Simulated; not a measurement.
# ZnC2: optical response, part 3 of 3

Aim: for ZnC2, find the equilibrium cell, relax to small forces and stress and compute the optical spectrum.

DFT LDA, scalar-relativistic, plane waves, PAW. The cell was made up by rule, so the compound may not exist in this form.

### 6 Optical spectrum

Input file input.yaml:

```yaml
crystal:
  lattice:
    - [-1.9580568463, 1.9580568463, 2.4955690699]
    - [1.9580568463, -1.9580568463, 2.4955690699]
    - [1.9580568463, 1.9580568463, -2.4955690699]
  atoms:
    - { symbol: Zn, position: [0.0, 0.0, 0.0] }
    - { symbol: C, position: [0.6238861176, 0.6238861176, 0.0] }
    - { symbol: C, position: [0.3761138824, 0.3761138824, 0.0] }
basis:
  ecutwfc: 420
kpoints:
  mp_grid: { grid: [8, 8, 8] }
hamiltonian:
  xc: lda
scf:
  occupations: { method: gaussian, width: 0.01 }
  n_extra_bands: 12
output:
  eigenvalues: true
  optics: { e_range: [0, 14], sigma: 0.1, nscf_kmesh: { grid: [14, 14, 14] } }
checkpoint:
  read: start.run
  write: ck
  compress: false
  write_wavefunctions: false
  write_every: 100000
```

What it wrote:

```text
Warning: RAYON_NUM_THREADS=1 ignored (pool sized by the plan → 1); use --threads N
scf.n_extra_bands = 12 over 10 filled bands (N_el = 20.0): the run solves 22 bands
Engine: dft, aarch64-unknown-linux-gnu
Pseudopotentials: kind: paw
Pseudopotential: Zn, paw, valence charge 12, recommended cutoff 420 eV (normal), Zn.paw
Pseudopotential: C, paw, valence charge 4, recommended cutoff 420 eV (normal), C.paw
Functional definition: SPW92
  exchange = slater_x
  correlation = pw_c
Crystal: 3 atoms, lattice volume = 38.272 Å³
Basis set: ecut = 420 eV, 765 PW (Γ)
Bands: 22, of which v1, the nominal top of the filled ones, is band 10 counted from 1 (9 counted from 0)
Symmetry: 16 space group operations
Space group: I4/mmm (ITA 139), of the structure as read, at distance tolerance 3.4e-5 Å
k-points: 59 of 512
Non-local potential: Zn, projectors of the file, l = 0: 2, l = 1: 2, l = 2: 3, l = 3: 1
Non-local potential: C, projectors of the file, l = 0: 2, l = 1: 2, l = 2: 1
PAW form: soft (Blöchl's): semilocal exchange-correlation on the pseudo side does not see the compensation charge
PAW frozen core: Zn, regenerated for the run's functional, and the local potential with it (the file was generated under x = pbe(κ = 0.804, μ = 0.2195149727645171), c = pbe(β = 0.06672455060314922))
PAW frozen core: C, regenerated for the run's functional, and the local potential with it (the file was generated under x = pbe(κ = 0.804, μ = 0.2195149727645171), c = pbe(β = 0.06672455060314922))
PAW one-centre angular grid: Zn, 590 points (default); XC on 64 Gauss nodes
PAW one-centre angular grid: C, 110 points (default); XC on 64 Gauss nodes
Initial density: read from a saved state, or passed on in memory by an earlier SCF of this step, an earlier step, the calling program or the single point that the run made first
Initial wavefunctions: pseudopotential atomic-orbital guess
Functional: x = slater, c = lda
iter 1 solved again at ethr=1.04e-7 eV; its pass at ethr=3.10e-3 eV (dr2=2.08e-5 eV) is discarded
SCF iter   1: F=—  HF=-3729.101510 eV  |F-HF|=—  |Δ(HF+E_count)|=         —  Δρ=5.67e-7  dr2=8.35e-11  ethr=1.04e-7  ⟨swp⟩=3.2  Hψ=9811  notcnv=0
eigensolver tolerance schedule: the retry pair's looser diagonalisation over-reported the residual by 249260.21 of it (diagonalisation noise at an unbounded share of the residual, at the tolerance the schedule requests for it); recorded, not acted on — ethr = c·dr2/N_el stays at c = 1.0e-1
preconditioner: auto → none  [insulator: Δε(μ)=3.369 eV  Ē_g=18.755 eV  σ=0.010 eV  W_gap=1.00  n_scr=12 (ndim 8)  ℏωp=26.8 eV  f_vac=0.000  D(μ)=0.00/eV (n_scr^D=0)  ε∞_Penn≈3.0]
SCF iter   2: F=—  HF=-3729.101510 eV  |F-HF|=—  |Δ(HF+E_count)|=   4.39e-7  Δρ=4.44e-7  dr2=4.98e-11  ethr=1.00e-12  ⟨swp⟩=3.6  Hψ=2565  notcnv=0
SCF iter   3: F=—  HF=-3729.101510 eV  |F-HF|=—  |Δ(HF+E_count)|=  1.50e-11  Δρ=2.28e-7  dr2=1.26e-11  ethr=1.00e-12  ⟨swp⟩=1.0  Hψ=1298  notcnv=0
iter 4 did not close the SCF: its close was put off for the readings that it lacked (scf_convergence_deferred on its scf_iter line)
SCF iter   4: F=-3729.101510 eV  HF=-3729.101510 eV  |F-HF|=4.55e-12  |Δ(HF+E_count)|=  4.09e-12  Δρ=1.43e-7  dr2=4.70e-12  ethr=1.00e-12  ⟨swp⟩=1.0  Hψ=1298  notcnv=0
iter 5 did not close the SCF: its close was put off for the readings that it lacked (scf_convergence_deferred on its scf_iter line)
SCF iter   5: F=-3729.101510 eV  HF=-3729.101510 eV  |F-HF|=1.82e-12  |Δ(HF+E_count)|=  4.55e-13  Δρ=3.60e-8  dr2=2.94e-13  ethr=1.00e-12  ⟨swp⟩=1.0  Hψ=1298  notcnv=0
iter 6 did not close the SCF: its close was put off for the readings that it lacked (scf_convergence_deferred on its scf_iter line)
SCF iter   6: F=-3729.101510 eV  HF=-3729.101510 eV  |F-HF|=9.09e-13  |Δ(HF+E_count)|=  9.09e-13  Δρ=1.65e-9  dr2=6.32e-16  ethr=1.00e-12  ⟨swp⟩=1.0  Hψ=1298  notcnv=0
iter 7 did not close the SCF: its close was put off for the readings that it lacked (scf_convergence_deferred on its scf_iter line)
SCF iter   7: F=-3729.101510 eV  HF=-3729.101510 eV  |F-HF|=1.36e-12  |Δ(HF+E_count)|=    0.00e0  Δρ=3.55e-9  dr2=3.08e-15  ethr=1.00e-12  ⟨swp⟩=1.0  Hψ=1298  notcnv=0  recentre
SCF iter   8: F=-3729.101510 eV  HF=-3729.101510 eV  |F-HF|=9.09e-13  |Δ(HF+E_count)|=    0.00e0  Δρ=9.08e-10  dr2=2.18e-16  ethr=1.00e-12  ⟨swp⟩=1.0  Hψ=2832  notcnv=0
SCF 1 converged in 8 iterations: F = -3729.101510 eV  dr2 = 2.18e-16
NSCF: frozen V_eff on 244 k-points
Optics k sum: 0 of 244 k-points
[...]
NSCF: frozen V_eff on 1 k-points
NSCF: frozen V_eff on 1 k-points
NSCF: frozen V_eff on 1 k-points
SCF converged after 8 iterations
Free energy (F): -3729.101510 eV
Harris-Foulkes:  -3729.101510 eV  (|F-HF|=9.09e-13)
Internal energy: -3729.101510 eV  (E = F + TS)
E sigma→0 (E₀):  -3729.101510 eV
Fermi energy:    6.464105 eV
--- Per-component energies (eV) ---
  E_band       = -11.347512
  E_kinetic    = 304.909145
  E_local      = -2071.541201  (includes V_loc(G=0)·N_el)
  E_nonlocal   = 673.348578
  E_hartree    = 829.446615
  E_xc         = -228.402641
  E_vxc        = -168.710058  (∫ρ·V_xc dr)
  E_paw        = -1936.868558  (= ΣΔE_a)
  E_vpaw       = -408.246835  (= ΣTr[D̂ρ^β])
  E_aug_tail   = -0.000372  (compensation charges beyond the density's cutoff)
  E_ewald      = -1301.675882
  E_core_change = 1.682806  (= ΣΔE_core)
  E_smearing   = -0.000000  (= −TS)
  E_closure    = 0.000000  (closes the sum)
  Σ components = -3729.101510   (vs F -3729.101510, Δ=0.00e0)
--- Band table (eV; the first three rows and the last of 59) ---
  k-point 0: bands = ["-8.6863", "-2.1381", "-1.0151", "-1.0151", "-0.8288", "-0.8054", "0.8393", "1.4517", "4.1249", "4.1249", "9.6261", "9.6261", "12.9741", "14.1748", "14.1748", "17.4074", "17.5537", "18.6401", "18.6554", "20.2268", "27.0186", "27.0186"]
  k-point 1: bands = ["-8.5735", "-2.1221", "-1.0304", "-0.9998", "-0.8603", "-0.7989", "0.6101", "1.2469", "4.0830", "4.2698", "9.3413", "10.0672", "12.4522", "13.4935", "13.5958", "18.2919", "18.7287", "18.9515", "19.4457", "21.8760", "26.3883", "27.1303"]
  k-point 2: bands = ["-8.2937", "-2.0795", "-1.0680", "-0.9441", "-0.9107", "-0.7784", "0.3225", "0.7801", "3.8919", "3.9583", "8.7783", "11.1679", "11.6860", "12.9755", "13.5222", "19.7457", "20.0743", "20.1898", "21.5105", "24.5994", "24.9629", "26.4295"]
  k-point 58: bands = ["-7.6229", "-1.8734", "-1.5018", "-0.9110", "-0.7813", "-0.7813", "-0.7482", "1.9413", "1.9413", "2.6799", "10.0247", "11.8766", "12.6165", "12.6165", "15.4812", "15.4812", "18.4473", "23.4588", "24.0443", "24.0686", "27.4068", "29.6105"]
```

Wall time 62 s (1 thread of an Arm CPU, shared host); peak memory 0.46 GiB.

This is the independent-particle response: no local fields and no excitons. The solved bands cover transitions up to 12.0 eV in what follows. Bands above them add 0.12 to ε₁ at zero energy, put in as a constant. From optics.tsv, light polarised along z:

```
E (eV)     n     κ  reflectivity  α (10⁵ cm⁻¹)
   0.4  2.72  0.00          0.21          0.00
   0.8  2.74  0.00          0.22          0.00
   1.2  2.77  0.00          0.22          0.00
   1.6  2.82  0.00          0.23          0.00
   2.0  2.89  0.00          0.24          0.00
   2.4  2.98  0.00          0.25          0.00
   2.8  3.12  0.00          0.26          0.00
   3.2  3.32  0.00          0.29          0.00
   3.6  3.70  0.00          0.33          0.00
   4.0  4.37  0.39          0.40          1.58
   4.4  5.48  1.93          0.52          8.59
   4.8  2.94  2.81          0.50         13.67
   5.2  3.35  2.61          0.48         13.77
   5.6  2.12  3.31          0.59         18.78
   6.0  1.40  2.54          0.54         15.45
   6.4  1.19  2.02          0.46         13.12
   6.8  1.06  1.58          0.37         10.90
   7.2  1.12  1.09          0.21          7.98
   7.6  1.53  0.75          0.12          5.78
   8.0  2.16  0.71          0.18          5.72
   8.4  2.42  1.49          0.31         12.72
   8.8  2.27  1.74          0.34         15.53
   9.2  2.01  1.90          0.36         17.69
   9.6  1.84  2.22          0.43         21.64
  10.0  1.30  2.30          0.51         23.29
  10.4  1.06  2.10          0.51         22.09
  10.8  0.91  2.09          0.55         22.83
  11.2  0.66  1.89          0.58         21.48
  11.6  0.55  1.74          0.59         20.49
  12.0  0.50  1.61          0.59         19.57
```

### 7 Outcome

The summary covers parts 1 to 3. Changes of volume or cell count from the first structure of part 1.

```
                                                               quantity                                                                      value
                                            relaxed cell (conventional)  a = 3.916 Å, b = 3.916 Å, c = 4.991 Å, α = 90.00°, β = 90.00°, γ = 90.00°
                                                   space group (0.01 Å)                                                           I4/mmm (No. 139)
                                                                 volume                                                              12.76 Å³/atom
formation energy (elements from runs with the same settings, not shown)                                                              +1.04 eV/atom
                                                 highest peak of ε₂ (z)                                                             28.9 at 4.5 eV
                                             reflectivity at 2.2 eV (z)                                                                       0.24
                                                  ε₁ at zero energy (z)                                                                       7.37
                                                  α passes 10⁴ cm⁻¹ (z)                                                                  at 3.8 eV
```

**Reading.** The relaxed volume is 22.0 % larger than at the start. The absorption edge (3.8 eV along z) is to be set beside the least direct gap on the SCF mesh, 3.83 eV; the indirect gap of 3.37 eV gives no absorption without phonons. The energies are Kohn-Sham differences, with no quasiparticle shift and no excitons. With a semilocal gap the spectrum usually lies too low in energy, while excitons would move weight downwards. Where forces pass 15 eV/Å atoms stand far too close, the PAW spheres overlap strongly and those numbers are rough.
